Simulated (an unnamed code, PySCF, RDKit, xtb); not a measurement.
# C5H10N2O: ranking a sample of isomers

Which of a sample of isomers of C5H10N2O is the most stable in the gas at 298.15 K, and what are its properties? The sample is small against all isomers, and the most stable one of this formula need not be in it.

Plan: many cheap relaxations first (GFN2-xTB), then density-functional screening, relaxation at PBE-D3(BJ)/def2-SVP, vibrations (at GFN2-xTB) and a final energy. The numbers are computed, not measured.

### Step 1. Candidates

Isomers were taken from a list of plausible structures; this is a sample, not all of them. That gives 7 candidates.

```csv
label,SMILES,spin
c045,COCC/N=C\C=N,singlet
c152,C[C@H](CC=N)C(N)=O,singlet
c187,CC/N=C/CC(N)=O,singlet
c246,C/N=C\CN(C)C=O,singlet
c521,CO[C@@H]1C=NN(C)C1,singlet
c654,C=N[C@H](/C=N/C)OC,singlet
c744,C=NCCC(=O)NC,singlet
```

Candidates are built by distance geometry, with a force field where one applies, in up to four conformers (letters a to d).

### Step 2. First filter: tight binding

All 25 starts are relaxed the same way. One of them, c045a (taken from a list of plausible isomers, embedded by distance geometry and MMFF94), in full:

File start.xyz:

```xyz
18
c045a
C     -0.144589    -1.919063     0.957871
C     -1.506760    -0.392047    -0.195453
C     -1.712102     1.127135    -0.492113
C      0.317932     2.285876    -0.929423
C      0.499582     2.776163     0.494960
N     -0.585514     1.585256    -1.414437
N      0.567149     1.956032     1.475562
O     -0.341015    -0.520452     0.626248
H     -0.998493    -2.347027     1.482271
H      0.795824    -1.978533     1.590006
H      0.048048    -2.476431     0.050631
H     -1.364772    -0.912838    -1.117549
H     -2.407428    -0.768348     0.303757
H     -2.656396     1.205281    -1.041683
H     -1.760557     1.707014     0.401937
H      1.124021     2.654247    -1.574756
H      0.613975     3.876839     0.628017
H      0.429455     0.997141     1.167488
```

Started as:

```sh
$ xtb start.xyz --gfn 2 --opt
```

Output, shortened:

```text
* xtb version 6.7.1
[...]
          :  # basis functions                  42          :
[...]
          :  # electrons                        46          :
[...]
          :  Hamiltonian                  GFN2-xTB          :
[...]
          :  net charge                          0          :
          :  unpaired electrons                  0          :
[...]
   *** convergence criteria satisfied after 11 iterations ***
[...]
   *** GEOMETRY OPTIMIZATION CONVERGED AFTER 12 ITERATIONS ***
[...]
   *** convergence criteria satisfied after 3 iterations ***
[...]
         ::                     SUMMARY                     ::
         :::::::::::::::::::::::::::::::::::::::::::::::::::::
         :: total energy             -25.639107010780 Eh    ::
         :: gradient norm              0.000716879883 Eh/a0 ::
         :: HOMO-LUMO gap              2.213105390306 eV    ::
         ::.................................................::
         :: SCC energy               -25.953655808223 Eh    ::
         :: -> isotropic ES            0.032937174563 Eh    ::
         :: -> anisotropic ES          0.000717446044 Eh    ::
         :: -> anisotropic XC          0.023686116797 Eh    ::
         :: -> dispersion             -0.011859725249 Eh    ::
         :: repulsion energy           0.314548797444 Eh    ::
         :: add. restraining           0.000000000000 Eh    ::
         :: total charge               0.000000000000 e     ::
         :::::::::::::::::::::::::::::::::::::::::::::::::::::
[...]
        23        2.0000           -0.3561925              -9.6925 (HOMO)
        24                         -0.2748624              -7.4794 (LUMO)
[...]
          | TOTAL ENERGY              -25.639107010780 Eh   |
          | GRADIENT NORM               0.000716879883 Eh/α |
          | HOMO-LUMO GAP               2.213105390306 eV   |
           -------------------------------------------------
[...]
```

### Step 3. What the search left

25 of the 25 relaxations converged; 1 ended on a minimum already found. 24 distinct structures remain, the lowest 22 here:

```csv
label,start,SMILES after,spin,energy (kcal/mol)
c187b,drawn,CC/N=C/CC(N)=O,singlet,0.0
c246a,drawn,C/N=C\CN(C)C=O,singlet,4.4
c246b,drawn,C/N=C\CN(C)C=O,singlet,4.5
c744a,drawn,C=NCCC(=O)NC,singlet,4.9
c246c,drawn,C/N=C\CN(C)C=O,singlet,4.9
c246d,drawn,C/N=C\CN(C)C=O,singlet,4.9
c744c,drawn,C=NCCC(=O)NC,singlet,5.8
c152a,drawn,C[C@H](CC=N)C(N)=O,singlet,5.9
c152b,drawn,C[C@H](CC=N)C(N)=O,singlet,6.8
c152d,drawn,C[C@H](CC=N)C(N)=O,singlet,7.2
c744b,drawn,C=NCCC(=O)NC,singlet,7.5
c152c,drawn,C[C@H](CC=N)C(N)=O,singlet,9.5
c521a,drawn,CO[C@@H]1C=NN(C)C1,singlet,13.5
c521b,drawn,CO[C@@H]1C=NN(C)C1,singlet,13.6
c521c,drawn,CO[C@@H]1C=NN(C)C1,singlet,14.3
c521d,drawn,CO[C@@H]1C=NN(C)C1,singlet,14.4
c654a,drawn,C=N[C@H](/C=N/C)OC,singlet,34.6
c654b,drawn,C=N[C@H](/C=N/C)OC,singlet,34.6
c654d,drawn,C=N[C@H](/C=N/C)OC,singlet,36.3
c654c,drawn,C=N[C@H](/C=N/C)OC,singlet,37.3
c045a,drawn,COCC/N=C\C=N,singlet,39.6
c045b,drawn,COCC/N=C\C=N,singlet,40.4
```

### Step 4. Screening with a density functional

A choice of the minima (the low ones first, few conformers of a pattern, up to a cap) and the lowest that fell apart get a single point at r2SCAN-D4/def2-SVP on the tight-binding geometry, and one at HF/STO-3G for comparison. The lowest singlets are also tried as triplets at the same geometry (label ending in t). Within 30 kcal/mol but not screened, among others: c246c, c246d, c152d, c744b, c152c, c521c, c521d. The first, c187b:

File input.yaml:

```yaml
crystal:
  periodic: [false, false, false]
  atoms:
    - {symbol: C, position_ang: [-0.735642, -1.760105, 1.270335]}
    - {symbol: C, position_ang: [-0.184158, -1.403104, -0.107955]}
    - {symbol: C, position_ang: [-0.604620, 0.693678, -1.071464]}
    - {symbol: C, position_ang: [-0.456982, 2.174643, -1.137878]}
    - {symbol: C, position_ang: [-0.859832, 2.857206, 0.180161]}
    - {symbol: "N", position_ang: [-0.005222, 0.015510, -0.197575]}
    - {symbol: N, position_ang: [-0.231973, 2.336998, 1.249387]}
    - {symbol: O, position_ang: [-1.623380, 3.793421, 0.215960]}
    - {symbol: H, position_ang: [-1.713840, -1.306039, 1.412679]}
    - {symbol: H, position_ang: [-0.066791, -1.395397, 2.045442]}
    - {symbol: H, position_ang: [-0.831705, -2.838237, 1.365123]}
    - {symbol: H, position_ang: [-0.852409, -1.786586, -0.895876]}
    - {symbol: H, position_ang: [0.802400, -1.860828, -0.231499]}
    - {symbol: H, position_ang: [-1.268811, 0.231611, -1.815300]}
    - {symbol: H, position_ang: [-1.058914, 2.594145, -1.942141]}
    - {symbol: H, position_ang: [0.591335, 2.431621, -1.304964]}
    - {symbol: H, position_ang: [0.216656, 1.434093, 1.135702]}
    - {symbol: H, position_ang: [-0.497002, 2.655481, 2.166984]}
basis:
  gaussian:
    orbitals: def2-SVP
hamiltonian:
  xc: r2scan
  dispersion: d4
scf:
  lower_state_search: "off"
```

Started as:

```sh
$ dft run input.yaml --threads 4 --pin off --max-ram 7830MiB --events-out events.jsonl --progress --plain --runs-dir runs
```

Output, shortened:

```text
Warning: RAYON_NUM_THREADS=4 ignored (pool sized by the plan → 4); use --threads N
Functional definition: r2SCAN
  name "r2SCAN"
[...]
1857 factors; their error is unknown
[...]
mean field -10361.58775256 eV, -380.7813265702 hartree, gradient 3.3e-6 eV, S^2 0.000000; 0 other end points of the search recorded, 0 dependent functions left out
reference -10361.58776410 eV, -380.7813269943 hartree; 31, 31 occupied and 131, 131 virtual orbitals, 1857 factors
Total energy: -10361.69776237 eV, -380.7853693560 hartree
Checks for a lower state left out: stability, starts, cluster_reference, orbital_swaps, neighbouring_geometries, increment
```

Run time: 2.1 s. Hardware: 4 threads of Arm Neoverse V2, shared host; peak memory 0.22 GiB.

Relative energies in kcal/mol, each column from its lowest structure that stays in one piece:

```csv
label,SMILES,spin,GFN2-xTB,HF/STO-3G,r2SCAN-D4/def2-SVP
c152a,C[C@H](CC=N)C(N)=O,singlet,5.9,12.9,0.0
c152b,C[C@H](CC=N)C(N)=O,singlet,6.8,14.9,2.7
c187b,CC/N=C/CC(N)=O,singlet,0.0,10.8,4.2
c744a,C=NCCC(=O)NC,singlet,4.9,15.5,13.3
c744c,C=NCCC(=O)NC,singlet,5.8,16.7,15.1
c246b,C/N=C\CN(C)C=O,singlet,4.5,22.4,24.3
c246a,C/N=C\CN(C)C=O,singlet,4.4,22.4,24.5
c521b,CO[C@@H]1C=NN(C)C1,singlet,13.6,0.1,50.7
c521a,CO[C@@H]1C=NN(C)C1,singlet,13.5,0.0,50.9
c187bt,CC/N=C/CC(N)=O,triplet,–,–,100.8
c152at,C[C@H](CC=N)C(N)=O,triplet,–,–,104.1
```

Measured from c152a, GFN2-xTB misplaces c521a by 43 kcal/mol against r2SCAN-D4/def2-SVP, so minima dropped on its energies alone could hide the lowest isomer.

### Step 5. Relaxing the best candidates

3 candidates are relaxed at PBE-D3(BJ)/def2-SVP (chosen among the lowest in one piece, one conformer a pattern). The first, c152a:

File input.yaml:

```yaml
basis:
  gaussian:
    orbitals: def2-SVP
crystal:
  periodic: [false, false, false]
  atoms:
    - {symbol: C, position_ang: [1.663456, 0.698644, 1.331905]}
    - {symbol: C, position_ang: [0.641756, -0.124157, 0.553523]}
    - {symbol: C, position_ang: [-0.072841, 0.749882, -0.485975]}
    - {symbol: C, position_ang: [-0.765840, 0.015679, -1.581495]}
    - {symbol: C, position_ang: [-0.394458, -0.703853, 1.521840]}
    - {symbol: "N", position_ang: [-0.808379, -1.239142, -1.643863]}
    - {symbol: N, position_ang: [-0.932185, -1.864981, 1.093473]}
    - {symbol: O, position_ang: [-0.686777, -0.181605, 2.575510]}
    - {symbol: H, position_ang: [2.189658, 0.065194, 2.041327]}
    - {symbol: H, position_ang: [2.390384, 1.151385, 0.661095]}
    - {symbol: H, position_ang: [1.156770, 1.480230, 1.892516]}
    - {symbol: H, position_ang: [1.137373, -0.948313, 0.034554]}
    - {symbol: H, position_ang: [0.654951, 1.416545, -0.961255]}
    - {symbol: H, position_ang: [-0.803620, 1.396110, 0.011171]}
    - {symbol: H, position_ang: [-1.216781, 0.679574, -2.333198]}
    - {symbol: H, position_ang: [-1.295184, -1.623956, -2.449520]}
    - {symbol: H, position_ang: [-1.694901, -2.258625, 1.621197]}
    - {symbol: H, position_ang: [-0.829519, -2.107941, 0.114574]}
scf:
  lower_state_search: off
relax:
  f_tol: 0.006
hamiltonian:
  xc: pbe
  dispersion: d3bj
```

Started as:

```sh
$ dft run input.yaml --threads 4 --pin off --max-ram 7830MiB --events-out events.jsonl --progress --plain --runs-dir runs
```

Output, shortened:

```text
Warning: RAYON_NUM_THREADS=4 ignored (pool sized by the plan → 4); use --threads N
[...]
Functional definition: PBE
  name "PBE"
[...]
1857 factors; their error is unknown
[...]
mean field -10354.96545561 eV, -380.5379616459 hartree, gradient 4.8e-6 eV, S^2 0.000000; 0 other end points of the search recorded, 0 dependent functions left out
[...]
reference -10354.96549437 eV, -380.5379630703 hartree; 31, 31 occupied and 131, 131 virtual orbitals, 1857 factors
[...]
Atom 14 at    -1.165671     0.667318    -2.413509 Å, force     0.001684    -0.000548    -0.001020 eV/Å
Atom 15 at    -1.316519    -1.569708    -2.564486 Å, force    -0.001411    -0.000318     0.003149 eV/Å
Atom 16 at    -1.731810    -2.257772     1.682583 Å, force     0.002109     0.001550     0.001001 eV/Å
Atom 17 at    -0.916184    -2.085457     0.107469 Å, force     0.001482     0.000918     0.004053 eV/Å
Dipole moment:    -0.175199     0.005118    -0.937585 e Å
Checks for a lower state left out: stability, starts, cluster_reference, orbital_swaps, neighbouring_geometries, increment
```

Run time: 18 s. Hardware: 4 threads of Arm Neoverse V2, shared host; peak memory 0.23 GiB.

Energy change by step (eV): 0.0000, -0.1300, -0.1434, -0.1486, -0.1492, -0.1505, -0.1506, -0.1507, -0.1507, -0.1509, -0.1509, -0.1509, -0.1509.

After the run. Some bond lengths: C1–C2 1.529 Å, C2–C3 1.542 Å, C3–C4 1.502 Å, C2–C5 1.550 Å, C4–N6 1.282 Å, C5–N7 1.364 Å, C5–O8 1.230 Å, C1–H9 1.107 Å, C1–H10 1.109 Å, C1–H11 1.108 Å, C2–H12 1.111 Å, C3–H13 1.115 Å, C3–H14 1.115 Å, C4–H15 1.117 Å, N6–H16 1.033 Å, N7–H17 1.021 Å. Some angles: C1–C2–C3 111.0°, C1–C2–C5 109.5°, C3–C2–C5 111.0°, C2–C3–C4 117.8°, C3–C4–N6 123.7°, C2–C5–N7 114.1°, C2–C5–O8 122.0°, N7–C5–O8 123.9°, C1–C2–H12 109.9°, C3–C2–H12 107.3°.

### Step 6. After refinement

```csv
label,spin,r2SCAN-D4/def2-SVP (kcal/mol),"PBE-D3(BJ)/def2-SVP, relaxed (kcal/mol)",time
c152a,singlet,0.0,0.0,18 s
c187b,singlet,4.2,2.6,32 s
c744a,singlet,13.3,12.0,18 s
```

c152a: Some bond lengths: C1–C2 1.529 Å, C2–C3 1.542 Å, C3–C4 1.502 Å, C2–C5 1.550 Å, C4–N6 1.282 Å, C5–N7 1.364 Å, C5–O8 1.230 Å, C1–H9 1.107 Å, C1–H10 1.109 Å, C1–H11 1.108 Å, C2–H12 1.111 Å, C3–H13 1.115 Å, C3–H14 1.115 Å, C4–H15 1.117 Å, N6–H16 1.033 Å, N7–H17 1.021 Å. Some angles: C1–C2–C3 111.0°, C1–C2–C5 109.5°, C3–C2–C5 111.0°, C2–C3–C4 117.8°, C3–C4–N6 123.7°, C2–C5–N7 114.1°, C2–C5–O8 122.0°, N7–C5–O8 123.9°, C1–C2–H12 109.9°, C3–C2–H12 107.3°.

c187b: Some bond lengths: C1–C2 1.529 Å, C3–C4 1.503 Å, C4–C5 1.544 Å, C2–N6 1.451 Å, C3–N6 1.280 Å, C5–N7 1.359 Å, C5–O8 1.228 Å, C1–H9 1.109 Å, C1–H10 1.108 Å, C1–H11 1.108 Å, C2–H12 1.119 Å, C2–H13 1.113 Å, C3–H14 1.121 Å, C4–H15 1.110 Å, C4–H16 1.115 Å, N7–H17 1.036 Å. Some angles: C1–C2–N6 111.1°, C3–C4–C5 121.8°, C4–C3–N6 124.8°, C4–C5–N7 115.3°, C4–C5–O8 119.7°, N7–C5–O8 125.0°, C2–N6–C3 119.4°, C1–C2–H12 110.3°, C1–C2–H13 109.1°, N6–C2–H12 111.6°.

c744a: Some bond lengths: C2–C3 1.537 Å, C3–C4 1.537 Å, C1–N6 1.273 Å, C2–N6 1.454 Å, C4–N7 1.368 Å, C5–N7 1.444 Å, C4–O8 1.231 Å, C1–H9 1.107 Å, C1–H10 1.118 Å, C2–H11 1.113 Å, C2–H12 1.118 Å, C3–H13 1.112 Å, C3–H14 1.107 Å, N7–H15 1.032 Å, C5–H16 1.111 Å, C5–H17 1.107 Å. Some angles: C2–C3–C4 117.1°, C3–C2–N6 111.7°, C3–C4–N7 114.9°, C3–C4–O8 121.0°, N7–C4–O8 124.1°, C1–N6–C2 119.5°, C4–N7–C5 122.0°, C2–C3–H13 109.3°, C2–C3–H14 109.5°, C4–C3–H13 108.2°.

### Step 7. Harmonic analysis of the finalists

The lowest few in one piece go on as finalists. In this search the thermal terms come from GFN2-xTB at its own nearest minimum. The first, c152a:

File start.xyz:

```xyz
18
c152a
C      1.664712     0.721980     1.341340
C      0.644364    -0.121670     0.576051
C     -0.081171     0.722547    -0.491146
C     -0.752647    -0.003713    -1.621473
C     -0.365951    -0.743673     1.573177
N     -0.834351    -1.281271    -1.697850
N     -0.968181    -1.880272     1.119218
O     -0.582638    -0.245360     2.676728
H      2.226650     0.102166     2.066551
H      2.390995     1.194997     0.649737
H      1.149781     1.510815     1.923792
H      1.159561    -0.951803     0.046730
H      0.644299     1.425397    -0.963427
H     -0.831377     1.396148    -0.014104
H     -1.165671     0.667318    -2.413509
H     -1.316519    -1.569708    -2.564486
H     -1.731810    -2.257772     1.682583
H     -0.916184    -2.085457     0.107469
```

Started as:

```sh
$ xtb start.xyz --gfn 2 --ohess tight
```

Output, shortened:

```text
[...]
         ::                     SUMMARY                     ::
         :::::::::::::::::::::::::::::::::::::::::::::::::::::
         :: total energy             -25.692812641395 Eh    ::
         :: gradient norm              0.000226227662 Eh/a0 ::
         :: HOMO-LUMO gap              3.447330083550 eV    ::
         ::.................................................::
         :: SCC energy               -26.027922347123 Eh    ::
         :: -> isotropic ES            0.052339485789 Eh    ::
         :: -> anisotropic ES          0.000873063247 Eh    ::
         :: -> anisotropic XC          0.016550801930 Eh    ::
         :: -> dispersion             -0.012455092737 Eh    ::
         :: repulsion energy           0.335109705729 Eh    ::
         :: add. restraining           0.000000000000 Eh    ::
         :: total charge              -0.000000000000 e     ::
         :::::::::::::::::::::::::::::::::::::::::::::::::::::
[...]
          | TOTAL ENERGY              -25.692812641398 Eh   |
          | TOTAL ENTHALPY            -25.533700139495 Eh   |
          | TOTAL FREE ENERGY         -25.577501056373 Eh   |
          | GRADIENT NORM               0.000226168269 Eh/α |
[...]
```

### Step 8. Thermal terms of the finalists

As xtb prints them, at 298.15 K, with its own treatment of low modes:

```csv
label,SMILES,spin,lowest mode (cm⁻¹),zero-point (kcal/mol),G − E (kcal/mol)
c152a,C[C@H](CC=N)C(N)=O,singlet,47,93.5,72.4
c187b,CC/N=C/CC(N)=O,singlet,43,93.1,71.4
c744a,C=NCCC(=O)NC,singlet,48,92.9,71.2
```

(Part 1 of 3 ends here.)
